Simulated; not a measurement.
# Hf: a trial structure relaxed, part 2 of 2

Aim: relax Hf from this start, F type (C2/m, No. 12), and see where it ends.

DFT PBE, scalar-relativistic, plane waves, PAW. Earlier steps stand in the parts before.

### 4 The relaxation

File input.yaml:

```yaml
crystal:
  lattice:
    - [1.5960551075, 0.9214828459, 10.2593629819]
    - [-1.5960551075, 0.9214828459, 10.2593629819]
    - [0.0, -1.8429656919, 10.2593629819]
  atoms:
    - { symbol: Hf, position: [0.2085289852, 0.2085289852, 0.2085289852] }
    - { symbol: Hf, position: [0.7914710148, 0.7914710148, 0.7914710148] }
    - { symbol: Hf, position: [0.3749833151, 0.3749833151, 0.3749833151] }
    - { symbol: Hf, position: [0.6250166849, 0.6250166849, 0.6250166849] }
basis:
  ecutwfc: 420
kpoints:
  mp_grid: { grid: [18, 18, 18] }
hamiltonian:
  xc: pbe
scf:
  occupations: { method: gaussian, width: 0.1 }
output:
  forces: true
  stress: true
  eigenvalues: true
relax:
  adjacent_minimum: "off"
  f_tol: 0.01
  max_steps: 80
  cell: { stress_tol: 0.05 }
```

The log of the run:

```text
Warning: RAYON_NUM_THREADS=4 ignored (pool sized by the plan → 4); use --threads N
basis.fft_grid_basis auto: the FFT boxes are laid along the combinations [[1, 0, -1], [0, 1, -1], [0, 0, 1]] of the cell's own vectors, 3.192, 3.192 and 10.424 Å long. The dense box has 24×24×72 points. Along the cell's own vectors, as sized, it would have 72×72×72, 9.00 times as many. Of the 12 symmetry operations that the crystal satisfies within crystal.symmetry.tolerance (time reversal apart; of a slab, those that keep its plane) the dense box along the cell's own vectors carries 12, and the one as laid loses 8 of those. basis.fft_grid_basis: typed keeps the cell's own vectors: state it where this run's energies or levels are differenced outside the engine with another run's, or held beside a run that keeps those vectors.
Engine: dft, x86_64-unknown-linux-gnu
Pseudopotentials: kind: paw
Pseudopotential: Hf, paw, valence charge 26, recommended cutoff 420 eV (normal), Hf.paw
Functional definition: PBE
  parameter kappa = 0.804
  parameter beta = 0.06672455060314922
  exchange = pbe_x(kappa = kappa, mu = beta*pi^2/3)
  correlation = pbe_c(beta = beta)
Crystal: 4 atoms, lattice volume = 90.533 Å³
Basis set: ecut = 420 eV, 1817 PW (Γ), FFT grids on a1−a3, a2−a3, a3, exchange–correlation on 48×48×144 points (8 copies of the dense FFT grid, shifted against one another)
Bands: 63, of which v1, the nominal top of the filled ones, is band 52 counted from 1 (51 counted from 0)
Symmetry: 12 space group operations
Space group: R-3m (ITA 166), of the structure as read, at distance tolerance 4.5e-5 Å
k-points: 580 of 5832
Non-local potential: Hf, projectors of the file, l = 0: 3, l = 1: 2, l = 2: 2, l = 3: 3
PAW form: soft (Blöchl's): semilocal exchange-correlation on the pseudo side does not see the compensation charge
PAW one-centre angular grid: Hf, 590 points (default); XC on 64 Gauss nodes
Initial density: superposition of atomic densities (neutral atoms: chi_scale 0, normalization atom), corrected by the library's trained network
Initial wavefunctions: pseudopotential atomic-orbital guess
Functional: x = pbe(κ = 0.804, μ = 0.2195149727645171), c = pbe(β = 0.06672455060314922)
SCF iter   1: F=—  HF=-62885.288914 eV  |F-HF|=—  |Δ(HF+E_count)|=         —  Δρ=3.35e-3  dr2=9.69e-3  ethr=1.77e-3  ⟨swp⟩=4.4  Hψ=105354  notcnv=0  defer=144
preconditioner: auto → Kerker (q_TF=auto, 2.792 Å⁻¹)  [metal: Δε(μ)=0.001 eV  Ē_g=17.296 eV  σ=0.100 eV  W_gap=0.00  n_scr=38 (ndim 8)  ℏωp=38.2 eV  f_vac=0.000  D(μ)=5.01/eV (n_scr^D=52)]
SCF iter   2: F=—  HF=-62885.289124 eV  |F-HF|=—  |Δ(HF+E_count)|=   2.11e-4  Δρ=2.10e-3  dr2=3.27e-3  ethr=9.32e-6  ⟨swp⟩=2.0  Hψ=46569  notcnv=0  defer=176
SCF iter   3: F=—  HF=-62885.289154 eV  |F-HF|=—  |Δ(HF+E_count)|=   3.01e-5  Δρ=6.45e-4  dr2=4.86e-4  ethr=3.14e-6  ⟨swp⟩=2.9  Hψ=63104  notcnv=0  defer=176
SCF iter   4: F=—  HF=-62885.289130 eV  |F-HF|=—  |Δ(HF+E_count)|=   2.40e-5  Δρ=3.36e-4  dr2=4.69e-4  ethr=4.67e-7  ⟨swp⟩=2.0  Hψ=64547  notcnv=0  defer=176
SCF iter   5: F=—  HF=-62885.289012 eV  |F-HF|=—  |Δ(HF+E_count)|=   1.19e-4  Δρ=1.28e-4  dr2=5.93e-5  ethr=4.51e-7  ⟨swp⟩=2.0  Hψ=50476  notcnv=0  defer=176
SCF iter   6: F=—  HF=-62885.289067 eV  |F-HF|=—  |Δ(HF+E_count)|=   5.54e-5  Δρ=2.39e-5  dr2=1.37e-6  ethr=5.71e-8  ⟨swp⟩=3.0  Hψ=70738  notcnv=0  defer=176
SCF iter   7: F=—  HF=-62885.289066 eV  |F-HF|=—  |Δ(HF+E_count)|=   7.79e-7  Δρ=2.02e-5  dr2=3.63e-7  ethr=1.32e-9  ⟨swp⟩=2.1  Hψ=65672  notcnv=0  defer=176
SCF iter   8: F=—  HF=-62885.289066 eV  |F-HF|=—  |Δ(HF+E_count)|=   1.04e-7  Δρ=5.96e-6  dr2=1.67e-7  ethr=9.62e-11  ⟨swp⟩=9.3  Hψ=170478  notcnv=0
SCF iter   9: F=-62885.289066 eV  HF=-62885.289066 eV  |F-HF|=2.49e-8  |Δ(HF+E_count)|=   1.41e-8  Δρ=2.41e-6  dr2=2.67e-8  ethr=9.62e-11  ⟨swp⟩=5.1  Hψ=127709  notcnv=0
SCF 1 converged in 9 iterations: F = -62885.289066 eV  dr2 = 2.67e-8
relax step   1: F+E_penalty+E_count = -62885.28906627 eV  Δ(F+E_penalty+E_count) = +0.000e0 eV  max|allowed force component| = 2.716e-2 eV/Å  Δτ_max = 0.0000 Å  P = -0.057 GPa  Ω = 90.533 Å³  (9 SCF iters, dr2 threshold 1.00e-7 eV, accepted)
Crystal: 4 atoms, lattice volume = 90.413 Å³
Initial density: handed on by an earlier stage of this run
Initial wavefunctions: those handed on with the density
iter 1 solved again at ethr=6.06e-6 eV; its pass at ethr=3.10e-3 eV (dr2=6.31e-3 eV) is discarded
SCF iter   1: F=—  HF=-62885.289667 eV  |F-HF|=—  |Δ(HF+E_count)|=         —  Δρ=7.95e-4  dr2=6.26e-3  ethr=6.06e-6  ⟨swp⟩=2.0  Hψ=130704  notcnv=0
preconditioner: auto → Kerker (q_TF=auto, 2.793 Å⁻¹)  [metal: Δε(μ)=0.002 eV  Ē_g=17.307 eV  σ=0.100 eV  W_gap=0.01  n_scr=38 (ndim 8)  ℏωp=38.3 eV  f_vac=0.000  D(μ)=4.91/eV (n_scr^D=52)]
SCF iter   2: F=—  HF=-62885.289386 eV  |F-HF|=—  |Δ(HF+E_count)|=   2.81e-4  Δρ=4.23e-4  dr2=1.19e-3  ethr=6.02e-6  ⟨swp⟩=1.0  Hψ=36540  notcnv=0
SCF iter   3: F=—  HF=-62885.289302 eV  |F-HF|=—  |Δ(HF+E_count)|=   8.41e-5  Δρ=1.65e-4  dr2=1.09e-4  ethr=1.14e-6  ⟨swp⟩=2.0  Hψ=45246  notcnv=0
SCF iter   4: F=—  HF=-62885.289326 eV  |F-HF|=—  |Δ(HF+E_count)|=   2.41e-5  Δρ=9.30e-5  dr2=3.15e-5  ethr=1.05e-7  ⟨swp⟩=2.1  Hψ=59732  notcnv=0
SCF iter   5: F=—  HF=-62885.289322 eV  |F-HF|=—  |Δ(HF+E_count)|=   4.59e-6  Δρ=3.40e-5  dr2=1.52e-6  ethr=3.03e-8  ⟨swp⟩=2.8  Hψ=57269  notcnv=0
SCF iter   6: F=—  HF=-62885.289321 eV  |F-HF|=—  |Δ(HF+E_count)|=   9.68e-7  Δρ=1.83e-5  dr2=3.48e-7  ethr=2.40e-10  ⟨swp⟩=6.9  Hψ=173260  notcnv=0
SCF iter   7: F=-62885.289320 eV  HF=-62885.289321 eV  |F-HF|=9.83e-8  |Δ(HF+E_count)|=   8.04e-8  Δρ=8.35e-6  dr2=8.48e-8  ethr=2.40e-10  ⟨swp⟩=5.8  Hψ=150144  notcnv=0
SCF 2 converged in 7 iterations: F = -62885.289320 eV  dr2 = 8.48e-8
relax step   2: F+E_penalty+E_count = -62885.28932050 eV  Δ(F+E_penalty+E_count) = -2.542e-4 eV  max|allowed force component| = 1.399e-2 eV/Å  Δτ_max = 0.0065 Å  P = +0.084 GPa  Ω = 90.413 Å³  energy of the carried Pulay correction = +3.333e-5 eV  (7 SCF iters, dr2 threshold 2.50e-7 eV, accepted)
Crystal: 4 atoms, lattice volume = 90.492 Å³
iter 1 solved again at ethr=1.83e-6 eV; its pass at ethr=3.10e-3 eV (dr2=1.90e-3 eV) is discarded
SCF iter   1: F=—  HF=-62885.289463 eV  |F-HF|=—  |Δ(HF+E_count)|=         —  Δρ=3.65e-4  dr2=1.89e-3  ethr=1.83e-6  ⟨swp⟩=1.1  Hψ=120878  notcnv=0
preconditioner: auto → Kerker (q_TF=auto, 2.792 Å⁻¹)  [metal: Δε(μ)=0.001 eV  Ē_g=17.307 eV  σ=0.100 eV  W_gap=0.00  n_scr=38 (ndim 8)  ℏωp=38.2 eV  f_vac=0.000  D(μ)=4.98/eV (n_scr^D=52)]
SCF iter   2: F=—  HF=-62885.289402 eV  |F-HF|=—  |Δ(HF+E_count)|=   6.18e-5  Δρ=1.59e-4  dr2=2.82e-4  ethr=1.82e-6  ⟨swp⟩=1.0  Hψ=36540  notcnv=0
SCF iter   3: F=—  HF=-62885.289389 eV  |F-HF|=—  |Δ(HF+E_count)|=   1.23e-5  Δρ=6.40e-5  dr2=1.84e-5  ethr=2.71e-7  ⟨swp⟩=2.0  Hψ=44127  notcnv=0
SCF iter   4: F=—  HF=-62885.289447 eV  |F-HF|=—  |Δ(HF+E_count)|=   5.73e-5  Δρ=3.84e-5  dr2=2.28e-6  ethr=1.77e-8  ⟨swp⟩=2.0  Hψ=52777  notcnv=0
SCF iter   5: F=—  HF=-62885.289447 eV  |F-HF|=—  |Δ(HF+E_count)|=   9.22e-8  Δρ=1.93e-5  dr2=2.86e-7  ethr=2.19e-9  ⟨swp⟩=2.0  Hψ=65565  notcnv=0
SCF iter   6: F=-62885.289446 eV  HF=-62885.289446 eV  |F-HF|=1.61e-7  |Δ(HF+E_count)|=   3.82e-7  Δρ=1.14e-5  dr2=9.94e-8  ethr=1.43e-10  ⟨swp⟩=5.9  Hψ=154907  notcnv=0
SCF 3 converged in 6 iterations: F = -62885.289446 eV  dr2 = 9.94e-8
relax step   3: F+E_penalty+E_count = -62885.28944623 eV  Δ(F+E_penalty+E_count) = -1.257e-4 eV  max|allowed force component| = 3.103e-3 eV/Å  Δτ_max = 0.0025 Å  P = -0.006 GPa  Ω = 90.492 Å³  energy of the carried Pulay correction = +1.151e-5 eV  (6 SCF iters, dr2 threshold 1.49e-7 eV, accepted)
Initial wavefunctions: pseudopotential atomic-orbital guess (no wavefunctions were taken with the density)
iter 1 solved again at ethr=3.46e-9 eV; its pass at ethr=3.10e-3 eV (dr2=3.60e-6 eV) is discarded
SCF iter   1: F=—  HF=-62885.289375 eV  |F-HF|=—  |Δ(HF+E_count)|=         —  Δρ=1.16e-5  dr2=1.01e-7  ethr=3.46e-9  ⟨swp⟩=4.2  Hψ=240735  notcnv=0
preconditioner: auto → Kerker (q_TF=auto, 2.792 Å⁻¹)  [metal: Δε(μ)=0.000 eV  Ē_g=17.307 eV  σ=0.100 eV  W_gap=0.00  n_scr=38 (ndim 8)  ℏωp=38.2 eV  f_vac=0.000  D(μ)=4.97/eV (n_scr^D=52)]
SCF iter   2: F=—  HF=-62885.289437 eV  |F-HF|=—  |Δ(HF+E_count)|=   6.22e-5  Δρ=3.89e-6  dr2=5.35e-8  ethr=9.67e-11  ⟨swp⟩=2.2  Hψ=68319  notcnv=0
SCF iter   3: F=—  HF=-62885.289437 eV  |F-HF|=—  |Δ(HF+E_count)|=   6.19e-9  Δρ=3.18e-6  dr2=2.43e-8  ethr=5.14e-11  ⟨swp⟩=2.0  Hψ=45190  notcnv=0
SCF iter   4: F=—  HF=-62885.289437 eV  |F-HF|=—  |Δ(HF+E_count)|=  8.66e-10  Δρ=1.46e-6  dr2=4.14e-9  ethr=2.33e-11  ⟨swp⟩=2.0  Hψ=66691  notcnv=0
SCF iter   5: F=—  HF=-62885.289437 eV  |F-HF|=—  |Δ(HF+E_count)|=  1.46e-11  Δρ=6.32e-7  dr2=6.13e-10  ethr=3.98e-12  ⟨swp⟩=2.0  Hψ=65341  notcnv=0
SCF iter   6: F=—  HF=-62885.289437 eV  |F-HF|=—  |Δ(HF+E_count)|=  5.75e-10  Δρ=2.10e-7  dr2=5.80e-11  ethr=1.00e-12  ⟨swp⟩=2.0  Hψ=65467  notcnv=0
SCF iter   7: F=-62885.289437 eV  HF=-62885.289437 eV  |F-HF|=7.28e-12  |Δ(HF+E_count)|=  7.28e-12  Δρ=7.47e-8  dr2=6.75e-12  ethr=1.00e-12  ⟨swp⟩=5.2  Hψ=150972  notcnv=0
SCF 4 converged in 7 iterations: F = -62885.289437 eV  dr2 = 6.75e-12
relax step   4: F+E_penalty+E_count = -62885.28943736 eV  Δ(F+E_penalty+E_count) = +8.872e-6 eV  max|allowed force component| = 3.175e-3 eV/Å  Δτ_max = 0.0000 Å  P = -0.006 GPa  Ω = 90.492 Å³  stress off target by 1.31e-2 GPa  SCF on the basis re-selected at this cell (its energy is not comparable with the rows above)  (7 SCF iters)
basis re-selected at this cell: Δ(F+E_penalty+E_count) = +8.872e-6 eV, ΔP = -0.000 GPa vs the last step (what re-selecting the basis moved, of the pressure what is left beyond the Pulay correction that the steps carried, after the strain that the cell walked since its last selection, with what the two solves' SCF thresholds leave and, on support functions, any second-order correction that the steps lacked; it is no measure of the basis error at this ecutwfc). This SCF's stress stands 1.31e-2 GPa from its target on what of the cell is left free (relax.cell.stress_tol is 5.00e-2 GPa) and its largest allowed force component is 3.18e-3 eV/Å (relax.f_tol is 1.00e-2 eV/Å): within both
SCF converged after 7 iterations
Free energy (F): -62885.289437 eV
Harris-Foulkes:  -62885.289437 eV  (|F-HF|=7.28e-12)
Internal energy: -62885.264606 eV  (E = F + TS)
E sigma→0 (E₀):  -62885.277022 eV
Entropy (-TS):   -0.024831 eV (-6.208 meV/atom)
Fermi energy:    19.519860 eV
--- Per-component energies (eV) ---
  E_band       = 117.697993
  E_kinetic    = 1695.414477
  E_local      = -20400.464901  (includes V_loc(G=0)·N_el)
  E_nonlocal   = -4977.577470
  E_hartree    = 9588.011688
  E_xc         = -1199.959085
  E_vxc        = -1064.118445  (∫ρ·V_xc dr)
  E_paw        = -27710.892474  (= ΣΔE_a)
  E_vpaw       = 5688.421140  (= ΣTr[D̂ρ^β])
  E_aug_tail   = -0.000005  (compensation charges beyond the density's cutoff)
  E_ewald      = -19879.796836
  E_smearing   = -0.024831  (= −TS)
  E_closure    = 0.000000  (closes the sum)
  Σ components = -62885.289437   (vs F -62885.289437, Δ=0.00e0)
--- Forces (eV/Å), atoms counted from 1 ---
  atom   1  Hf     0.00000000    -0.00000000     0.00317533
  atom   2  Hf     0.00000000     0.00000000    -0.00317533
  atom   3  Hf     0.00000000    -0.00000000     0.00294123
  atom   4  Hf     0.00000000     0.00000000    -0.00294123
  max |Σ_I F_I| component: 5.78e-19 eV/Å
--- Stress (GPa, compression-positive) ---
       -0.013137       0.000000       0.000000
        0.000000      -0.013137      -0.000000
        0.000000      -0.000000       0.007359
  P = ⅓ Tr σ = -0.0063 GPa (-0.063 kbar)
--- Band table (eV; the first three rows and the last of 580) ---
  k-point 0: bands = ["-42.2927", "-42.2613", "-42.2253", "-42.1947", "-11.3772", "-10.9909", "-10.9685", "-10.6909", "-10.6909", "-10.6344", "-10.6344", "-10.6017", "-10.6017", "-10.5568", "-10.5461", "-10.5461", "7.7393", "7.7451", "7.7546", "7.7549", "7.7549", "7.7569", "7.7569", "7.7721", "7.7787", "7.7787", "7.7924", "7.7924", "7.8027", "7.8070", "7.8145", "7.8228", "7.8228", "7.8264", "7.8264", "7.8306", "7.8321", "7.8404", "7.8452", "7.8452", "7.8610", "7.8610", "7.8908", "7.8923", "12.3178", "14.2291", "14.2460", "15.9431", "19.6793", "19.7712", "20.1635", "20.6799", "20.6799", "20.8716", "20.8716", "21.0133", "21.0133", "21.0280", "21.1874", "21.1874", "23.0273", "23.0273", "23.9279"]
  k-point 1: bands = ["-42.2913", "-42.2604", "-42.2241", "-42.1939", "-11.3694", "-10.9981", "-10.9663", "-10.7071", "-10.6960", "-10.6478", "-10.6398", "-10.6149", "-10.6045", "-10.5635", "-10.5602", "-10.5492", "7.7402", "7.7465", "7.7545", "7.7551", "7.7556", "7.7574", "7.7576", "7.7728", "7.7782", "7.7788", "7.7917", "7.7926", "7.8039", "7.8076", "7.8159", "7.8222", "7.8230", "7.8261", "7.8266", "7.8288", "7.8303", "7.8411", "7.8445", "7.8451", "7.8599", "7.8609", "7.8890", "7.8905", "12.4121", "14.2633", "14.3796", "16.0384", "19.6045", "19.7144", "20.0193", "20.5242", "20.7600", "20.7606", "20.9334", "20.9414", "21.0874", "21.1318", "21.1955", "21.2497", "22.8926", "22.9928", "23.7040"]
  k-point 2: bands = ["-42.2872", "-42.2576", "-42.2206", "-42.1918", "-11.3463", "-11.0153", "-10.9688", "-10.7534", "-10.7104", "-10.6832", "-10.6551", "-10.6525", "-10.6125", "-10.6112", "-10.5703", "-10.5582", "7.7425", "7.7500", "7.7544", "7.7551", "7.7573", "7.7588", "7.7609", "7.7745", "7.7770", "7.7790", "7.7895", "7.7927", "7.8071", "7.8093", "7.8197", "7.8214", "7.8228", "7.8239", "7.8253", "7.8262", "7.8273", "7.8422", "7.8436", "7.8449", "7.8567", "7.8606", "7.8842", "7.8854", "12.6889", "14.4484", "14.6765", "16.3130", "19.3849", "19.5377", "19.7151", "20.1972", "20.4848", "20.8236", "20.9799", "20.9871", "21.0938", "21.3002", "21.4260", "21.4378", "22.5644", "22.9412", "23.4140"]
  k-point 579: bands = ["-42.2913", "-42.2648", "-42.2217", "-42.1962", "-11.2832", "-11.2421", "-10.6997", "-10.6864", "-10.6864", "-10.6685", "-10.6483", "-10.6483", "-10.5874", "-10.5874", "-10.5510", "-10.5510", "7.7397", "7.7444", "7.7543", "7.7543", "7.7559", "7.7564", "7.7564", "7.7705", "7.7814", "7.7814", "7.7922", "7.7922", "7.8026", "7.8077", "7.8155", "7.8195", "7.8195", "7.8276", "7.8276", "7.8306", "7.8321", "7.8396", "7.8452", "7.8452", "7.8617", "7.8617", "7.8908", "7.8923", "12.8245", "12.8976", "15.5412", "15.5750", "19.6589", "19.6641", "20.5070", "20.5797", "20.6596", "20.6596", "20.6947", "20.6947", "21.1094", "21.1094", "21.4459", "21.4459", "22.7662", "22.7662", "23.5559"]
--- Relaxed structure (3 steps of the walk, 3 accepted, 1 SCFs on fresh bases) ---
  F+E_penalty+E_count = -62885.28943736 eV   max|allowed force component| = 3.175e-3 eV/Å   (the final SCF, on the basis selected at the relaxed cell)
  cell:  # Å, volume = 90.4916 Å³
    - [1.5974490652592344, 0.9222876478275066, 10.236785486935963]
    - [-1.5974490652592344, 0.9222876478275066, 10.236785486935963]
    - [-2.7140486832995366e-33, -1.844575295704903, 10.236785486931469]
  atoms:
    - { symbol: Hf, position: [0.20858894753402188, 0.20858894753402188, 0.20858894753402193] }
    - { symbol: Hf, position: [0.7914110524659782, 0.7914110524659782, 0.7914110524659783] }
    - { symbol: Hf, position: [0.37511328168702784, 0.37511328168702784, 0.3751132816870279] }
    - { symbol: Hf, position: [0.6248867183129722, 0.6248867183129722, 0.6248867183129722] }
```

Wall time 3 min (4 threads of an x86-64 CPU, shared host); peak memory 2.2 GiB.

Step by step:

```csv
step,E - E(step 1) (eV/cell),largest force component (eV/Å),pressure (GPa),volume (Å³)
1,0.0000,0.0272,-0.06,90.53
2,-0.0003,0.0140,0.08,90.41
3,-0.0004,0.0031,-0.01,90.49
4,-0.0004,0.0032,-0.01,90.49
```

Step 1 is the start. Step 4 repeats the geometry before it on a plane-wave basis chosen anew for that cell, so its energy need not be comparable with the rows above.

Lengths and angles in the start's conventional setting:

|  | before | after | change |
| --- | --- | --- | --- |
| a (Å) | 3.192 | 3.195 | +0.1 % |
| b (Å) | 3.192 | 3.195 | +0.1 % |
| c (Å) | 30.778 | 30.710 | -0.2 % |
| volume (Å³/atom) | 22.63 | 22.62 | 0.0 % |
| shortest distance (Å) | 3.154 | 3.145 | -0.3 % |
| space group (0.01 Å) | R-3m | R-3m | same |

The run keeps the 12 symmetry operations of the start, so it could not have lowered the symmetry.

### 5 Results

This closing draws on all 2 parts. Changes of volume or cell count from the first structure of part 1.

```
           quantity                                                                        value
cell (conventional)  a = 3.195 Å, b = 3.195 Å, c = 30.710 Å, α = 90.00°, β = 90.00°, γ = 120.00°
        space group                                                               R-3m (No. 166)
             volume                                                                22.62 Å³/atom
    gap on the mesh                                                                 none (metal)
```

What this shows: The structure ended in another space group than at the start: C2/m to R-3m. The runs treat Hf without spin-orbit coupling. Where forces pass 15 eV/Å atoms stand far too close, the PAW spheres overlap strongly and those numbers are rough.
